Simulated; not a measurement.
# TlWCl6: properties of a relaxed candidate, part 2 of 4

Aim: for this structure of TlWCl6, see whether it has a gap, which orbitals make up the states near it and how charge is shared, tighten the relaxation and compute its phonons.

DFT PBE, scalar-relativistic, plane waves, PAW. The steps go on from the part before.

### 3 Changed: occupations.method methfessel_paxton, occupations.width 0.005

input.yaml

```yaml
crystal:
  lattice:
    - [6.8258190438, 0.02830839, 0.0251969826]
    - [3.3664881708, 5.9375269379, -0.0014792251]
    - [3.3598643401, 2.0165341923, 6.2941722538]
  atoms:
    - { symbol: Tl, position: [0.0, 0.0, 0.0] }
    - { symbol: W, position: [0.5, 0.5, 0.5], spin: 0.63 }
    - { symbol: Cl, position: [0.1251668389, 0.6753209176, 0.7146672211] }
    - { symbol: Cl, position: [0.8748331611, 0.3246790824, 0.2853327789] }
    - { symbol: Cl, position: [0.6776487206, 0.4852816753, 0.714131141] }
    - { symbol: Cl, position: [0.3223512794, 0.5147183247, 0.285868859] }
    - { symbol: Cl, position: [0.4855771689, 0.1233386604, 0.7146041149] }
    - { symbol: Cl, position: [0.5144228311, 0.8766613396, 0.2853958851] }
basis:
  ecutwfc: 420
kpoints:
  mp_grid: { grid: [8, 8, 6] }
hamiltonian:
  xc: pbe
scf:
  occupations: { method: methfessel_paxton, width: 0.005 }
output:
  forces: true
  eigenvalues: true
  stress: true
magnetization:
  spin_polarized: true
```

Launch:

```sh
dft run input.yaml --threads 4 --pin off --max-ram 8192MiB --backend cpu --events-out ev --progress --plain --runs-dir out
```

Standard output:

```text
Warning: RAYON_NUM_THREADS=4 ignored (pool sized by the plan → 4); use --threads N
Engine: dft, x86_64-unknown-linux-gnu
Pseudopotentials: kind: paw
Pseudopotential: Tl, paw, valence charge 13, recommended cutoff 420 eV (normal), Tl.paw
Pseudopotential: W, paw, valence charge 14, recommended cutoff 420 eV (normal), W.paw
Pseudopotential: Cl, paw, valence charge 7, recommended cutoff 420 eV (normal), Cl.paw
Functional definition: PBE
  parameter kappa = 0.804
  parameter beta = 0.06672455060314922
  exchange = pbe_x(kappa = kappa, mu = beta*pi^2/3)
  correlation = pbe_c(beta = beta)
Crystal: 8 atoms, lattice volume = 254.182 Å³
Basis set: ecut = 420 eV, 5011 PW (Γ), exchange–correlation on 96×96×100 points (8 copies of the dense FFT grid, shifted against one another)
Bands: 43, of which v1, the nominal top of the filled ones, is band 35 counted from 1 (34 counted from 0)
Symmetry: 2 space group operations
Space group: P-1 (ITA 2), of the structure as read, at distance tolerance 6.3e-5 Å
Magnetic group: BNS 2.4 (UNI 4), of the structure as read, at distance tolerance 6.3e-5 Å
k-points: 196 of 384
Non-local potential: Tl, projectors of the file, l = 0: 2, l = 1: 2, l = 2: 2, l = 3: 1
Non-local potential: W, projectors of the file, l = 0: 3, l = 1: 2, l = 2: 2, l = 3: 1
Non-local potential: Cl, projectors of the file, l = 0: 2, l = 1: 2, l = 2: 2
PAW form: soft (Blöchl's): semilocal exchange-correlation on the pseudo side does not see the compensation charge
PAW one-centre angular grid: Tl, 590 points (default); XC on 64 Gauss nodes
PAW one-centre angular grid: W, 590 points (default); XC on 64 Gauss nodes
PAW one-centre angular grid: Cl, 110 points (default); XC on 64 Gauss nodes
Initial density: superposition of atomic densities (chi_scale 0.1, normalization cell, long waves kept (reshape's long-wave potential 0.09 eV rms))
Starting moments: Σ|m| = 0.63 μB on 1 of 8 sites
Initial wavefunctions: pseudopotential atomic-orbital guess
Functional: x = pbe(κ = 0.804, μ = 0.2195149727645171), c = pbe(β = 0.06672455060314922)
SCF iter   1: F=—  HF=-28314.855626 eV  |F-HF|=—  |Δ(HF+E_count)|=         —  Δρ=1.84e-2 (↑1.58e-2 ↓1.84e-2)  dr2=6.17e0  dr2_m=3.00e-2  M=1.000 μB ∫|m|=1.044 μB  β_m=0.30  ethr=3.10e-3  ⟨swp⟩=7.1  Hψ=67246  notcnv=0
Mixer restart at iter 1: flushing history
preconditioner: auto → Kerker (q_TF=auto, 2.195 Å⁻¹)  [metal: Δε(μ)=0.001 eV  Ē_g=10.601 eV  σ=0.005 eV  W_gap=0.16  n_scr=52 (ndim 8)  ℏωp=18.2 eV  f_vac=0.094  D(μ)=5.91/eV (n_scr^D=34)]
spin=Collinear: Kerker preconditioning applied to the charge; magnetization (m = ρ↑ − ρ↓) channel mixes plain (no charge-response kernel on spin).
SCF iter   2: F=—  HF=-28314.226318 eV  |F-HF|=—  |Δ(HF+E_count)|=   6.29e-1  Δρ=1.34e-2 (↑1.10e-2 ↓1.34e-2)  dr2=3.31e0  dr2_m=2.02e-2  M=1.000 μB ∫|m|=1.055 μB  β_m=0.64  ethr=3.10e-3  ⟨swp⟩=2.8  Hψ=23463  notcnv=0  defer=461
SCF iter   3: F=—  HF=-28313.300359 eV  |F-HF|=—  |Δ(HF+E_count)|=   9.26e-1  Δρ=3.09e-3 (↑3.09e-3 ↓2.64e-3)  dr2=2.14e-1  dr2_m=1.16e-3  M=1.000 μB ∫|m|=1.108 μB  β_m=0.82  ethr=3.10e-3  ⟨swp⟩=3.0  Hψ=38884  notcnv=0  defer=500
SCF iter   4: F=—  HF=-28313.296911 eV  |F-HF|=—  |Δ(HF+E_count)|=   3.45e-3  Δρ=1.04e-3 (↑9.96e-4 ↓1.04e-3)  dr2=4.76e-2  dr2_m=3.49e-5  M=1.000 μB ∫|m|=1.121 μB  β_m=0.91  ethr=3.10e-4  ⟨swp⟩=3.4  Hψ=37142  notcnv=0  defer=394
SCF iter   5: F=—  HF=-28313.278058 eV  |F-HF|=—  |Δ(HF+E_count)|=   1.89e-2  Δρ=6.78e-4 (↑6.78e-4 ↓5.82e-4)  dr2=9.98e-3  dr2_m=3.86e-5  M=1.000 μB ∫|m|=1.123 μB  β_m=0.95  ethr=6.90e-5  ⟨swp⟩=3.0  Hψ=31347  notcnv=0  defer=394
SCF iter   6: F=—  HF=-28313.279842 eV  |F-HF|=—  |Δ(HF+E_count)|=   1.78e-3  Δρ=3.11e-4 (↑3.11e-4 ↓2.51e-4)  dr2=2.25e-3  dr2_m=1.32e-5  M=1.000 μB ∫|m|=1.122 μB  β_m=0.97  ethr=1.45e-5  ⟨swp⟩=3.4  Hψ=30632  notcnv=0  defer=394
SCF iter   7: F=—  HF=-28313.280233 eV  |F-HF|=—  |Δ(HF+E_count)|=   3.92e-4  Δρ=1.32e-4 (↑1.32e-4 ↓1.06e-4)  dr2=2.66e-4  dr2_m=4.42e-6  M=1.000 μB ∫|m|=1.122 μB  β_m=0.99  ethr=3.26e-6  ⟨swp⟩=3.0  Hψ=30337  notcnv=0  defer=394
SCF iter   8: F=—  HF=-28313.280438 eV  |F-HF|=—  |Δ(HF+E_count)|=         —  Δρ=4.83e-5 (↑4.83e-5 ↓3.40e-5)  dr2=2.54e-5  dr2_m=6.59e-7  M=1.000 μB ∫|m|=1.121 μB  β_m=0.99  ethr=3.85e-7  ⟨swp⟩=2.0  Hψ=31293  notcnv=0  defer=394
Mixer restart at iter 8: flushing history
SCF iter   9: F=—  HF=-28313.280395 eV  |F-HF|=—  |Δ(HF+E_count)|=         —  Δρ=6.33e-5 (↑6.33e-5 ↓1.63e-5)  dr2=1.20e-5  dr2_m=2.16e-6  M=1.000 μB ∫|m|=1.121 μB  β_m=0.99  ethr=3.69e-8  ⟨swp⟩=2.3  Hψ=26941  notcnv=0  defer=394
Mixer restart at iter 9: flushing history
iteration 9: the input's own smearing fills from here on; a Gaussian of 0.005 eV has filled iterations ahead of it
SCF iter  10: F=—  HF=-28313.280402 eV  |F-HF|=—  |Δ(HF+E_count)|=   7.07e-6  S|Δr|=    0.00e0  Δρ=2.44e-5 (↑2.44e-5 ↓1.05e-5)  dr2=4.06e-6  dr2_m=3.10e-7  M=1.000 μB ∫|m|=1.121 μB  β_m=0.99  ethr=1.73e-8  ⟨swp⟩=2.5  Hψ=26971  notcnv=0  defer=394
SCF iter  11: F=—  HF=-28313.280404 eV  |F-HF|=—  |Δ(HF+E_count)|=   2.81e-6  S|Δr|=    0.00e0  Δρ=1.12e-5 (↑1.12e-5 ↓9.00e-6)  dr2=2.40e-6  dr2_m=2.41e-8  M=1.000 μB ∫|m|=1.121 μB  β_m=0.90  ethr=5.89e-9  ⟨swp⟩=2.0  Hψ=28467  notcnv=0  defer=394
SCF iter  12: F=—  HF=-28313.280405 eV  |F-HF|=—  |Δ(HF+E_count)|=   4.56e-8  S|Δr|=    0.00e0  Δρ=5.12e-6 (↑5.12e-6 ↓2.76e-6)  dr2=3.18e-7  dr2_m=1.17e-8  M=1.000 μB ∫|m|=1.121 μB  β_m=0.95  ethr=3.48e-9  ⟨swp⟩=2.5  Hψ=27534  notcnv=0  defer=394
SCF iter  13: F=—  HF=-28313.280405 eV  |F-HF|=—  |Δ(HF+E_count)|=   7.42e-8  S|Δr|=    0.00e0  Δρ=5.73e-6 (↑5.73e-6 ↓1.08e-6)  dr2=8.13e-8  dr2_m=1.89e-8  M=1.000 μB ∫|m|=1.121 μB  β_m=0.97  ethr=1.45e-10  ⟨swp⟩=13.2  Hψ=68499  notcnv=0
SCF iter  14: F=—  HF=-28313.280405 eV  |F-HF|=—  |Δ(HF+E_count)|=   1.30e-8  S|Δr|=    0.00e0  Δρ=1.18e-6 (↑1.18e-6 ↓6.34e-7)  dr2=1.42e-8  dr2_m=6.42e-10  M=1.000 μB ∫|m|=1.121 μB  β_m=0.99  ethr=1.18e-10  ⟨swp⟩=4.3  Hψ=54340  notcnv=0
SCF iter  15: F=-28313.280405 eV  HF=-28313.280405 eV  |F-HF|=1.09e-10  |Δ(HF+E_count)|=   4.18e-9  S|Δr|=    0.00e0  Δρ=9.02e-7 (↑9.02e-7 ↓2.78e-7)  dr2=2.92e-9  dr2_m=4.36e-10  M=1.000 μB ∫|m|=1.121 μB  ethr=2.06e-11  ⟨swp⟩=3.5  Hψ=48513  notcnv=0
SCF 1 converged in 15 iterations: F = -28313.280405 eV  dr2 = 2.92e-9
this state was not tested for a lower state beside it, because cold or Methfessel-Paxton smearing, or corrected tetrahedra, fill the levels in a way that the test cannot read (fill_not_monotonic; see scf.lower_state_search)
SCF converged after 15 iterations
Magnetization: 1.0000 μB (35.0000 up, 34.0000 down)
Absolute magnetization: 1.1192 μB (∫|ρ↑−ρ↓|, with the PAW one-centre terms)
Spin contamination: 0.0100 ħ² per cell (⟨S²⟩ above its minimum at these occupations)
Per-site moments (μB) at R_I (Å): [(0.009500435765564204, 1.3601274202233247), (0.576399959991544, 0.9669204653664214), (0.008414073051576078, 0.9670259086438804), (0.008414073051576071, 0.9670259086438806), (0.008383878040643963, 0.9669204653664214), (0.008383878040643966, 0.9669204653664217), (0.008436647713338059, 0.9670800582445473), (0.00843664771333806, 0.9670800582445476)]
Free energy (F): -28313.280405 eV
Harris-Foulkes:  -28313.280405 eV  (|F-HF|=1.09e-10)
Internal energy: -28313.280413 eV  (E = F + TS)
E sigma→0 (E₀):  -28313.280407 eV
Entropy (-TS):   0.000008 eV (0.001 meV/atom)
Fermi energy:    3.204996 eV
--- Per-component energies (eV) ---
  E_band       = -605.983145
  E_kinetic    = 1739.442601
  E_local      = -5024.362406  (includes V_loc(G=0)·N_el)
  E_nonlocal   = 488.553301
  E_hartree    = 1834.983168
  E_xc         = -1135.668042
  E_vxc        = -1105.924066  (∫ρ·V_xc dr)
  E_paw        = -22678.778594  (= ΣΔE_a)
  E_vpaw       = -373.658702  (= ΣTr[D̂ρ^β])
  E_aug_tail   = 0.000510  (compensation charges beyond the density's cutoff)
  E_ewald      = -3537.450951
  E_smearing   = 0.000008  (= −TS)
  E_closure    = 0.000000  (closes the sum)
  Σ components = -28313.280405   (vs F -28313.280405, Δ=0.00e0)
--- Forces (eV/Å), atoms counted from 1 ---
  atom   1  Tl     0.00000000     0.00000000     0.00000000
  atom   2  W      0.00000000     0.00000000     0.00000000
  atom   3  Cl     0.00217731    -0.00278676    -0.00122763
  atom   4  Cl    -0.00217731     0.00278676     0.00122763
  atom   5  Cl    -0.00295658     0.00204899    -0.00131163
  atom   6  Cl     0.00295658    -0.00204899     0.00131163
  atom   7  Cl     0.00007611     0.00382627    -0.00388135
  atom   8  Cl    -0.00007611    -0.00382627     0.00388135
  max |Σ_I F_I| component: 0.00e0 eV/Å
--- Stress (GPa, compression-positive) ---
       -0.033956       0.008986       0.000960
        0.008986      -0.040547       0.004114
        0.000960       0.004114      -0.029808
  P = ⅓ Tr σ = -0.0348 GPa (-0.348 kbar)
--- Band table (eV; the first three rows and the last of 392) ---
  k-point 0 ↑: bands = ["-72.8708", "-37.1281", "-37.0780", "-37.0711", "-12.7266", "-12.0245", "-12.0228", "-11.8813", "-11.8313", "-11.8297", "-7.7743", "-7.7737", "-7.7668", "-7.7667", "-7.7661", "-3.1887", "-2.1685", "-2.1646", "-1.7976", "-1.6522", "-1.6498", "-1.3547", "-1.1297", "-1.1243", "-1.0701", "0.0812", "0.4656", "0.4725", "0.8022", "0.8120", "0.8407", "0.9694", "0.9740", "1.3059", "3.1268", "3.2286", "3.2332", "6.4970", "6.5761", "6.5831", "6.9305", "6.9399", "8.5177"]
  k-point 1 ↑: bands = ["-72.8708", "-37.1281", "-37.0780", "-37.0711", "-12.7123", "-12.0163", "-12.0149", "-11.9010", "-11.8401", "-11.8383", "-7.7738", "-7.7731", "-7.7666", "-7.7665", "-7.7659", "-3.1071", "-2.1785", "-2.1765", "-1.8499", "-1.6603", "-1.6589", "-1.4651", "-1.0774", "-1.0740", "-0.9919", "0.2139", "0.3907", "0.3958", "0.6500", "0.7985", "0.8074", "1.0335", "1.0358", "1.3255", "3.1726", "3.1951", "3.1990", "6.3637", "6.3704", "6.4338", "7.2306", "7.2399", "8.8315"]
  k-point 2 ↑: bands = ["-72.8708", "-37.1281", "-37.0780", "-37.0711", "-12.6817", "-11.9969", "-11.9962", "-11.9427", "-11.8609", "-11.8585", "-7.7728", "-7.7721", "-7.7662", "-7.7660", "-7.7655", "-2.8989", "-2.2091", "-2.2071", "-2.0478", "-1.6342", "-1.6316", "-1.5506", "-1.0296", "-1.0251", "-0.8971", "0.3164", "0.3196", "0.3446", "0.5209", "0.8031", "0.8109", "1.0865", "1.0878", "1.2251", "3.1298", "3.1335", "3.2542", "6.1675", "6.1777", "6.3715", "7.6152", "7.6289", "9.2995"]
  k-point 195 ↓: bands = ["-72.4901", "-36.6788", "-36.5401", "-36.5228", "-12.6133", "-12.0150", "-11.9924", "-11.9354", "-11.8530", "-11.8388", "-7.7686", "-7.7676", "-7.7634", "-7.7628", "-7.7611", "-2.6177", "-2.3597", "-2.1783", "-2.1074", "-1.5927", "-1.3631", "-1.2548", "-1.0473", "-0.7920", "-0.5058", "0.1758", "0.3665", "0.4795", "0.6349", "0.8249", "0.8560", "0.9117", "1.0421", "1.0676", "3.5586", "3.7164", "3.9531", "5.8711", "6.3829", "6.9149", "7.3291", "7.7910", "9.8473"]
```

It took 57 s on 4 threads of Intel Xeon 6975P-C (Granite Rapids), shared host; peak memory 2.6 GiB.

```csv
run,ending,energy change,pressure (GPa),gap (eV),abs. moment (μB),force (eV/Å),cycles,time
step 2,converged,0,0.0,0.00,1.12,0.00,-,2.1 min
variant,converged,+0.3 meV/atom (σ→0),0.0,0.00,1.12,0.01,15,57 s
```

Changing the smearing leaves the energy as it was (+0.3 meV/atom).

[end of part 2 of 4]
